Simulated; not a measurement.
# FH4OPSi: rigid scan of one bond length in Python

A script is to give a rigid scan of one bond length; the system is FH4OPSi.

Program: the Python package of the program. Level of theory: PBE0/def2-SVP. These are calculated values, not measurements.

## 1. The structure

Bond lengths: O1–P2 1.577 Å, P2–Si3 2.236 Å, Si3–F4 1.647 Å, O1–H5 1.037 Å, P2–H6 1.427 Å, Si3–H7 1.537 Å, Si3–H8 1.421 Å. Angles: O1–P2–Si3 99.7°, O1–P2–H6 98.6°, Si3–P2–H6 97.1°, P2–O1–H5 112.2°, P2–Si3–F4 109.2°, P2–Si3–H7 107.5°, P2–Si3–H8 112.3°, F4–Si3–H7 104.5°, F4–Si3–H8 112.7°, H7–Si3–H8 110.1°.

No structure file is read: the coordinates are typed or built in the script.

## 2. The code

Input file scan.py:

```python
# -*- coding: utf-8 -*-
import dft as az
import numpy as np

BASIS = 'def2-SVP'
XC = 'pbe0'

GEOMETRY = '''
O    -1.20500    1.14200   -0.72440
P    -0.29630    0.98120    0.55480
Si    0.37040   -1.13530    0.27900
F     1.23640   -1.25270   -1.11750
H    -1.57290    2.10630   -0.82440
H     0.88590    1.60510    0.05560
H     1.38580   -1.44970    1.38930
H    -0.71220   -2.05400    0.33190
'''

geometry = az.Crystal.molecule()
for line in GEOMETRY.strip().splitlines():
    symbol, *xyz = line.split()
    geometry = geometry.atom(symbol, [float(v) for v in xyz])

symbols = [site.symbol for site in geometry.cartesian_sites]
start = np.array([site.position_ang for site in geometry.cartesian_sites])
axis = (start[4] - start[0]) / np.linalg.norm(start[4] - start[0])
moving = [4]
lengths, energies = [0.912, 0.954, 0.995, 1.037, 1.078, 1.12, 1.161, 1.224], []
for length in lengths:
    xyz = start.copy()
    xyz[moving] += (length - np.linalg.norm(start[4] - start[0])) * axis
    point = az.Crystal.molecule()
    for symbol, place in zip(symbols, xyz):
        point = point.atom(symbol, place.tolist())
    calculation = point.calculation().basis(gaussian=BASIS).functional(XC)
    data = calculation.run(threads=1).report
    energies.append(data['free_energy_ev'])
    print(f'r = {length:6.3f} A  E = {energies[-1]:.5f} eV  <S^2> = {abs(data["mean_field"]["state"]["spin_squared"]):.3f}')

fit = np.polynomial.Polynomial.fit(lengths, np.array(energies) - min(energies), 4).convert()
roots = [r.real for r in fit.deriv().roots() if abs(r.imag) < 1e-9 and fit.deriv(2)(r.real) > 0]
r_e = min(roots, key=lambda r: abs(r - lengths[int(np.argmin(energies))]))
print(f'minimum of the fit at {r_e:.4f} A, force constant {fit.deriv(2)(r_e):.2f} eV/A^2')
```

## 3. Running it

The run is started by

```bash
python scan.py
```

The program printed:

```text
r =  0.912 A  E = -21975.49571 eV  <S^2> = 0.000
r =  0.954 A  E = -21975.56982 eV  <S^2> = 0.000
r =  0.995 A  E = -21975.54571 eV  <S^2> = 0.000
r =  1.037 A  E = -21975.44750 eV  <S^2> = 0.000
r =  1.078 A  E = -21975.29880 eV  <S^2> = 0.000
r =  1.120 A  E = -21975.10749 eV  <S^2> = 0.000
r =  1.161 A  E = -21974.89406 eV  <S^2> = 0.000
r =  1.224 A  E = -21974.53426 eV  <S^2> = 0.000
minimum of the fit at 0.9628 A, force constant 52.74 eV/A^2
```

Run time: 15 s. Hardware: 1 thread of AMD EPYC 7B13 (Zen 3), shared host; peak memory 0.23 GiB.

## 4. Run by run

One row for each of the 8 runs:

| run | distance (Å) | energy from run 2 (eV) | SCF cycles | CPU time (s) |
| --- | --- | --- | --- | --- |
| 1 | 0.91 | 0.0741 | 17 | 1.9 |
| 2 | 0.95 | 0.0000 | 17 | 1.8 |
| 3 | 0.99 | 0.0241 | 17 | 1.8 |
| 4 | 1.04 | 0.1223 | 17 | 1.8 |
| 5 | 1.08 | 0.2710 | 17 | 1.8 |
| 6 | 1.12 | 0.4623 | 17 | 1.9 |
| 7 | 1.16 | 0.6758 | 17 | 1.8 |
| 8 | 1.22 | 1.0356 | 18 | 1.9 |

## 5. Results

| quantity | value |
| --- | --- |
| bond length at the fit's minimum | 0.9628 Å |
| runs compared | 8 |
| range of energy | 1.036 eV |
| lowest point, distance (Å) | 0.95 |

**Reading.** The curve has its lowest point inside the range, at 0.95. The ends stand 0.0741 and 1.04 eV above it. The distance scanned is the script's pair 0, 4. Notes:
- The rest of the molecule is held rigid at a force-field or estimated start geometry, and the basis set is modest; single-reference methods fail as a bond breaks.
- The orbitals are restricted, so S² is zero by construction.
